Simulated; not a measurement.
# GaSb (P6_3mc): cell relaxations under several functionals, by script

Wanted for GaSb (P6_3mc): cell relaxations under several functionals.

Program: an electronic-structure code, driven from Python. The levels of theory stand in the script. These are calculated values, not measurements.

### 1 The system

It takes space group P6_3mc (No. 186, hexagonal). Conventional cell: a = 4.321 Å, b = 4.321 Å, c = 7.133 Å, α = 90.00°, β = 90.00°, γ = 120.00°. Ga (site symmetry 3m) is surrounded by 4 Sb at 2.65 to 2.66 Å. Around Sb (site symmetry 3m) lie 4 Ga at 2.65 to 2.66 Å.

No structure file is read: the coordinates are typed or built in the script.

### 2 Script

gasb_lattice.py

```python
"""How the lattice of GaSb depends on the functional."""

import warnings

import dft
import numpy as np

def edges_and_angles(cell):
    cell = np.asarray(cell)
    a, b, c = np.linalg.norm(cell, axis=1)
    cosines = cell[1] @ cell[2] / (b * c), cell[0] @ cell[2] / (a * c), cell[0] @ cell[1] / (a * b)
    return (a, b, c, *np.degrees(np.arccos(cosines)))

warnings.simplefilter("ignore", dft.DeckWarning)

vectors = np.array([
    [4.32052, 0.0, 0.0],
    [-2.16026, 3.74168, 0.0],
    [0.0, 0.0, 7.13297],
])
xtal = (
    dft.Lattice.of(vectors)
    .atom("Ga", [2 / 3, 1 / 3, 0.50068])
    .atom("Ga", [1 / 3, 2 / 3, 0.00068])
    .atom("Sb", [2 / 3, 1 / 3, 0.87422])
    .atom("Sb", [1 / 3, 2 / 3, 0.37422])
)

calc = (
    xtal.calculation()
    .kpoints(6, 6, 3, center="gamma")
    .occupations(dft.OccupationsMethod.FERMI_DIRAC)
    .mixing("broyden")
    .scf(tolerance=1e-05)
    .relax(cell=True)
)

levels = [("pbesol", "d3bj"), ("blyp", "d3bj"), ("lda", "none")]
print("level            a       b       c    alpha   beta  gamma  V/atom  steps")
for name, dispersion in levels:
    seen = []
    run = calc.functional(name, dispersion=dispersion).session().plan()
    res = run.execute(on_event=lambda e: seen.append(e) if e["event"] == "relax_step" else None)
    cell = res.lattice.cell_ang
    label = name if dispersion == "none" else f"{name}+{dispersion}"
    print("{:13s} {:7.4f} {:7.4f} {:7.4f} {:6.2f} {:6.2f} {:6.2f}".format(label, *edges_and_angles(cell)), f"{abs(np.linalg.det(cell)) / len(res.lattice.sites):7.3f} {len(seen):5d}")
```

### 3 The input behind the calls

The package turns the script's settings into the engine's input (first run):

```yaml
crystal:
  lattice:
    - [4.32052, 0.0, 0.0]
    - [-2.16026, 3.74168, 0.0]
    - [0.0, 0.0, 7.13297]
  atoms:
    - { symbol: Ga, position: [0.6666666666666666, 0.3333333333333333, 0.50068] }
    - { symbol: Ga, position: [0.3333333333333333, 0.6666666666666666, 0.00068] }
    - { symbol: Sb, position: [0.6666666666666666, 0.3333333333333333, 0.87422] }
    - { symbol: Sb, position: [0.3333333333333333, 0.6666666666666666, 0.37422] }
kpoints:
  mp_grid:
    grid: [6, 6, 3]
    shift: [0.0, 0.0, 0.0]
hamiltonian:
  xc: pbesol
  dispersion: d3bj
scf:
  convergence:
    dr2_threshold: 1.0e-05
  mixing:
    algorithm: broyden
  occupations:
    method: fermi_dirac
relax:
  cell: {}
```

### 4 Launch

Run with:

```console
$ python gasb_lattice.py
```

The log of the run:

```text
level            a       b       c    alpha   beta  gamma  V/atom  steps
pbesol+d3bj    4.2596  4.2596  7.0102  90.00  90.00 120.00  27.539     5
blyp+d3bj      4.3212  4.3212  7.1434  90.00  90.00 120.00  28.879     4
lda            4.2659  4.2659  7.0216  90.00  90.00 120.00  27.665     5
```

Run time: 55 s. Hardware: 1 thread of Arm Neoverse V1, shared host; peak memory 0.45 GiB.

### 5 What changed from run to run

The engine's inputs for the other runs:

Run 2, against run 1:

```diff
@@ -16 +16 @@
-  xc: pbesol
+  xc: blyp
```

Run 3, against run 1:

```diff
@@ -16,2 +16,2 @@
-  xc: pbesol
-  dispersion: d3bj
+  xc: lda
+  dispersion: none
```

### 6 The runs side by side

From the records of these 3 runs:

| run | functional | dispersion | energy (eV/atom) | final volume (Å³/atom) | SCF cycles in all | CPU time (s) |
| --- | --- | --- | --- | --- | --- | --- |
| 1 | pbesol | d3bj | -5076.0763 | 27.54 | 20 | 20 |
| 2 | blyp | d3bj | -5147.9971 | 28.88 | 14 | 15 |
| 3 | lda | none | -5021.5045 | 27.66 | 19 | 18 |

Energies are free energies F = E - TS of the smeared occupations. Totals hang on method, basis and potentials, so only like runs compare.

### 7 How the relaxation of run 1 went

The steps of the relaxation:

| step | energy from step 1 (eV/cell) | largest force component (eV/Å) | pressure (GPa) | volume (Å³) |
| --- | --- | --- | --- | --- |
| 1 | 0.0000 | 0.0080 | -2.25 | 115.31 |
| 2 | -0.0325 | 0.0003 | 1.12 | 108.08 |
| 3 | -0.0390 | 0.0007 | -0.11 | 110.38 |
| 4 | -0.0392 | 0.0010 | 0.00 | 110.16 |
| 5 | -0.0380 | 0.0010 | 0.00 | 110.16 |

Step 1 is the start. Step 5 repeats the geometry before it on a plane-wave basis chosen anew for that cell, so its energy need not be comparable with the rows above.

|  | before | after | change |
| --- | --- | --- | --- |
| a (Å) | 4.321 | 4.260 | -1.4 % |
| b (Å) | 4.321 | 4.260 | -1.4 % |
| c (Å) | 7.133 | 7.010 | -1.7 % |
| volume (Å³/atom) | 28.83 | 27.54 | -4.5 % |
| shortest distance (Å) | 2.653 | 2.613 | -1.5 % |
| space group (0.01 Å) | P6_3mc | P6_3mc | same |

Forces and stress were held to the start's 12 operations: a distortion of lower symmetry was not tested.

### 8 The relaxation of run 3, step by step

Relaxation path:

| step | energy from step 1 (eV/cell) | largest force component (eV/Å) | pressure (GPa) | volume (Å³) |
| --- | --- | --- | --- | --- |
| 1 | 0.0000 | 0.0121 | -2.01 | 115.31 |
| 2 | -0.0264 | 0.0070 | 0.92 | 108.84 |
| 3 | -0.0312 | 0.0013 | -0.07 | 110.79 |
| 4 | -0.0313 | 0.0004 | 0.00 | 110.66 |
| 5 | -0.0304 | 0.0004 | 0.00 | 110.66 |

Step 1 is the start. Step 5 repeats the geometry before it on a plane-wave basis chosen anew for that cell, so its energy need not be comparable with the rows above.

|  | before | after | change |
| --- | --- | --- | --- |
| a (Å) | 4.321 | 4.266 | -1.3 % |
| b (Å) | 4.321 | 4.266 | -1.3 % |
| c (Å) | 7.133 | 7.022 | -1.6 % |
| volume (Å³/atom) | 28.83 | 27.66 | -4.0 % |
| shortest distance (Å) | 2.653 | 2.617 | -1.3 % |
| space group (0.01 Å) | P6_3mc | P6_3mc | same |

The run keeps the 12 symmetry operations of the start, so it could not have lowered the symmetry.

### 9 Results

| quantity | value |
| --- | --- |
| runs compared | 3 |
| relaxed volume | 27.54 (pbesol d3bj) to 28.88 Å³/atom (blyp d3bj) |

**Reading.** From smallest to largest: PBEsol+D3BJ (27.54 Å³ an atom, -4.5 % against the start), LDA (27.66 Å³ an atom, -4.0 % against the start) and BLYP+D3BJ (28.88 Å³ an atom, +0.2 % against the start). The spread is 4.9 % in volume. In run 1, the volume shrank by 4.5 % over 3 moves, and the space group stayed P6_3mc. In run 3, the volume shrank by 4.0 % over 3 moves, and the space group stayed P6_3mc. What to keep in mind:
- The program warned that this SCF threshold is loose for forces or stresses.
- The gap on the mesh is very small: a semilocal functional closes or nearly closes the gap of many narrow semiconductors.
- The structure comes from a database of computed cells and needn't be a stable or known phase.
